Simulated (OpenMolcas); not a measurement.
**PbO (SMILES [O][Pb]), step by step**

Aim: a single-point energy (singlet PbO, HF/ANO-R0), then the energy (singlet PbO, CASSCF(2,2)/ANO-R2), then the energy (singlet PbO, CASPT2(2,2)/ANO-R2), then a single-point energy (triplet PbO, CASPT2(2,2)/ANO-R2) of OPb. 

The calculation is run with OpenMolcas 26.06.

## 1. Starting point

PbO has 2 atoms, charge 0, and is taken as a singlet. SMILES: `[O][Pb]`. Geometry: the measured bond length.

Bond lengths: O1–Pb2 1.922 Å.

## 2. A single-point energy at HF/ANO-R0 (sfX2C) (run 1)

step1.input

```
&GATEWAY
  COORD
  2
  angstrom
  O        0.000000       0.000000       0.000000
  Pb       0.000000       0.000000       1.921813
  BASIS
  ANO-R0
  GROUP
  NoSym

&SEWARD

&SCF
  PRORBITALS
  1 1
```

The run is started by

```bash
$ export MOLCAS_MEM=1860
$ pymolcas step1.input > step1.log
```

Standard output, cut to the lines that bear on the results:

```text
--- Start Module: gateway ---
[...]
--- Stop Module: gateway /rc=_RC_ALL_IS_WELL_ ---
--- Start Module: seward ---
[...]
      Basis functions           48
--- Stop Module: seward /rc=_RC_ALL_IS_WELL_ ---
[...]
--- Start Module: scf ---
[...]
       Convergence after  12 Iterations
[...]
::    Total SCF energy                             -20954.8323177533
[...]
      Total spin, S                                     0.0000000000
[...]
      Total electronic charge=   90.000000
      Total            charge=   -0.000000
[...]
      Dipole Moment (debye):
      Origin of the operator (angstrom)=    0.0000    0.0000    1.7846
                   X= -5.9298E-13               Y=  7.4214E-13               Z=  9.1884E-01           Total=  9.1884E-01
      Quadrupole Moment (debye*angstrom):
[...]
--- Stop Module: scf /rc=_RC_ALL_IS_WELL_ ---
[...]
```

Run time: 7.2 s. Hardware: 1 thread of Intel Xeon Platinum 8559C (Emerald Rapids), shared host; peak memory 0.39 GiB.

## 3. A single-point energy at CASSCF(2,2)/ANO-R2 (sfX2C, RICD fitting) (run 2)

step2.inp

```
>>> EXPORT MOLCAS_PRINT=2
&GATEWAY
Coord
2
angstrom
O        0.000000       0.000000       0.000000
Pb       0.000000       0.000000       1.921813
Basis=ANO-R0
Group=NoSym
&SEWARD
&RASSCF
FileOrb=$CurrDir/step1.ScfOrb
Alter=1
1 46 48
Spin=1
Nactel=2 0 0
Inactive=44
Ras2=2
OrbListing=Nothing
>>> COPY $Project.RunFile RUNFIL1
>>> COPY $Project.RasOrb INPORB
&GATEWAY
Coord
2
angstrom
O        0.000000       0.000000       0.000000
Pb       0.000000       0.000000       1.921813
Basis=ANO-R2
Group=NoSym
RICD
&SEWARD
>>> COPY $Project.RunFile RUNFIL2
&EXPBAS
&RASSCF
FileOrb=$Project.ExpOrb
Spin=1
Nactel=2 0 0
Inactive=44
Ras2=2
OrbListing=Nothing
```

The run is started by

```bash
$ export MOLCAS_MEM=1860
$ pymolcas step2.inp > step2.log
```

Standard output, cut to the lines that bear on the results:

```text
--- Start Module: gateway ---
[...]
--- Stop Module: gateway /rc=_RC_ALL_IS_WELL_ ---
[...]
      Basis functions           48
[...]
      Number of active orbitals                  2
[...]
      Spin quantum number                      0.0
[...]
      Active orbitals                            2
[...]
      Number of CSFs                             3
[...]
      Number of root(s) required                 1
[...]
      Convergence after 21 iterations
[...]
      printout of CI-coefficients larger than  0.05 for root  1
      energy=  -20954.858057
      conf/sym  11     Coeff  Weight
             1  20   0.98299 0.96627
             3  02  -0.18366 0.03373
      Natural orbitals and occupation numbers for root  1
      sym 1:   1.932541   0.067459
      ************************************************************************************************************************
      *                                                    Final results                                                     *
[...]
::    RASSCF root number  1 Total energy: -20954.85805721
[...]
      Basis functions          117
[...]
--- Start Module: expbas ---
[...]
--- Stop Module: expbas /rc=_RC_ALL_IS_WELL_ ---
--- Start Module: rasscf ---
[...]
      Convergence after 31 iterations
[...]
      Natural orbitals and occupation numbers for root  1
      sym 1:   1.962110   0.037890
      ************************************************************************************************************************
      *                                                    Final results                                                     *
[...]
::    RASSCF root number  1 Total energy: -20955.07251828
[...]
      Total electronic charge=   90.000000
      Total            charge=   -0.000000
[...]
      Dipole Moment (debye):
      Origin of the operator (angstrom)=    0.0000    0.0000    1.7846
                   X=  2.5321E-08               Y=  1.8485E-08               Z=  5.7080E+00           Total=  5.7080E+00
      Quadrupole Moment (debye*angstrom):
[...]
--- Stop Module: rasscf /rc=_RC_ALL_IS_WELL_ ---
[...]
```

It took 63 s on 1 thread of Intel Xeon Platinum 8559C (Emerald Rapids), shared host; peak memory 0.51 GiB.

## 4. A single-point energy at CASPT2(2,2)/ANO-R2 (sfX2C, RICD fitting, ipea shift 0.25 Eh, pt2 variant SS) (run 3)

step3.inp

```
&GATEWAY
 COORD
 2
 angstrom
 O        0.000000       0.000000       0.000000
 Pb       0.000000       0.000000       1.921813
 BASIS=ANO-R2
 GROUP=NoSym
 RICD

&SEWARD

&RASSCF
 FILEORB=$CurrDir/step2.RasOrb
 SPIN=1
 NACTEL=2 0 0
 INACTIVE=44
 RAS2=2
 ORBLISTING=Nothing

&CASPT2
 IMAGINARY=0.2
```

The run is started by

```bash
$ export MOLCAS_MEM=1860
$ pymolcas step3.inp > step3.log
```

Standard output, cut to the lines that bear on the results:

```text
--- Start Module: gateway ---
[...]
--- Stop Module: gateway /rc=_RC_ALL_IS_WELL_ ---
[...]
      Basis functions          117
[...]
--- Start Module: rasscf ---
[...]
      Number of active orbitals                  2
[...]
      Spin quantum number                      0.0
[...]
      Active orbitals                            2
[...]
      Number of CSFs                             3
[...]
      Number of root(s) required                 1
[...]
      Convergence after  4 iterations
[...]
      printout of CI-coefficients larger than  0.05 for root  1
      energy=  -20955.072518
      conf/sym  11     Coeff  Weight
             1  20   0.99048 0.98106
             3  02  -0.13763 0.01894
      Natural orbitals and occupation numbers for root  1
      sym 1:   1.962113   0.037887
      ************************************************************************************************************************
      *                                                    Final results                                                     *
[...]
::    RASSCF root number  1 Total energy: -20955.07251828
[...]
      Total electronic charge=   90.000000
      Total            charge=   -0.000000
[...]
      Dipole Moment (debye):
      Origin of the operator (angstrom)=    0.0000    0.0000    1.7846
                   X=  2.2213E-08               Y=  1.7567E-08               Z=  5.7080E+00           Total=  5.7080E+00
      Quadrupole Moment (debye*angstrom):
[...]
--- Stop Module: rasscf /rc=_RC_ALL_IS_WELL_ ---
[...]
--- Start Module: caspt2 ---
[...]
      E2 (Variational):          -0.7369107817
      Total energy:          -20955.8094290590
[...]
      Reference weight:           0.83268
[...]
::    CASPT2 Root  1     Total energy: -20955.80942906
[...]
--- Stop Module: caspt2 /rc=_RC_ALL_IS_WELL_ ---
[...]
```

Run time: 46 s. Hardware: 1 thread of Intel Xeon Platinum 8559C (Emerald Rapids), shared host; peak memory 0.51 GiB.

## 5. The triplet: the energy at CASPT2(2,2)/ANO-R2 (sfX2C, RICD fitting, ipea shift 0.25 Eh, pt2 variant SS) (run 4)

step4.input

```
&GATEWAY
  Coord
  2
  angstrom
  O        0.000000       0.000000       0.000000
  Pb       0.000000       0.000000       1.921813
  Basis = ANO-R2
  Group = NoSym
  RICD

&SEWARD

&RASSCF
  FileOrb = $CurrDir/step2.RasOrb
  Spin = 3
  Nactel = 2 0 0
  Inactive = 44
  Ras2 = 2
  OrbListing = Nothing

&CASPT2
  Imaginary = 0.2
```

The run is started by

```bash
$ export MOLCAS_MEM=1860
$ pymolcas step4.input > step4.log
```

Standard output, cut to the lines that bear on the results:

```text
--- Start Module: gateway ---
[...]
--- Stop Module: gateway /rc=_RC_ALL_IS_WELL_ ---
[...]
      Basis functions          117
[...]
--- Start Module: rasscf ---
[...]
      Number of active orbitals                  2
[...]
      Spin quantum number                      1.0
[...]
      Active orbitals                            2
[...]
      Number of CSFs                             1
[...]
      Number of root(s) required                 1
[...]
      Convergence after 21 iterations
[...]
      printout of CI-coefficients larger than  0.05 for root  1
      energy=  -20954.896385
      conf/sym  11     Coeff  Weight
             1  uu   1.00000 1.00000
      Natural orbitals and occupation numbers for root  1
      sym 1:   1.000000   1.000000
      ************************************************************************************************************************
      *                                                    Final results                                                     *
[...]
::    RASSCF root number  1 Total energy: -20954.89638489
[...]
      Total electronic charge=   90.000000
      Total            charge=   -0.000000
[...]
      Dipole Moment (debye):
      Origin of the operator (angstrom)=    0.0000    0.0000    1.7846
                   X=  3.3977E-05               Y=  2.3880E-05               Z=  7.9250E-01           Total=  7.9250E-01
      Quadrupole Moment (debye*angstrom):
[...]
--- Stop Module: rasscf /rc=_RC_ALL_IS_WELL_ ---
[...]
--- Start Module: caspt2 ---
[...]
      E2 (Variational):          -0.7009912445
      Total energy:          -20955.5973761366
[...]
      Reference weight:           0.85202
[...]
::    CASPT2 Root  1     Total energy: -20955.59737614
[...]
--- Stop Module: caspt2 /rc=_RC_ALL_IS_WELL_ ---
[...]
```

Wall time 56 s (1 thread of Intel Xeon Platinum 8559C (Emerald Rapids), shared host); peak memory 0.51 GiB.

## 6. All runs side by side

```
run                                                                         level  integral approximation  active rule  partner    energy (Eh)  dipole moment (D) of the reference  wall time
  1                                                             HF/ANO-R0 (sfX2C)                    none            –     base  -20954.832318                                0.92      7.2 s
  2                                      CASSCF(2,2)/ANO-R2 (sfX2C, RICD fitting)                    RICD    bond pair     base  -20955.072518                                5.71       63 s
  3  CASPT2(2,2)/ANO-R2 (sfX2C, RICD fitting, ipea shift 0.25 Eh, pt2 variant SS)                    RICD    bond pair     base  -20955.809429                                5.71       46 s
  4  CASPT2(2,2)/ANO-R2 (sfX2C, RICD fitting, ipea shift 0.25 Eh, pt2 variant SS)                    RICD    bond pair  triplet              –                                   –       56 s
```

## 7. Outcome

| quantity | value |
| --- | --- |
| run 3, CASPT2(2,2)/ANO-R2: total energy | -20955.80943 Eh |
| run 3, CASPT2(2,2)/ANO-R2: dipole moment (CASSCF density) | 5.71 D |

In run 1 the basis is minimal, so the values are rough. All runs together took 2.9 min, the longest 63 s. 1 of the 4 runs ended normally but are set aside, since settings or state are in doubt.
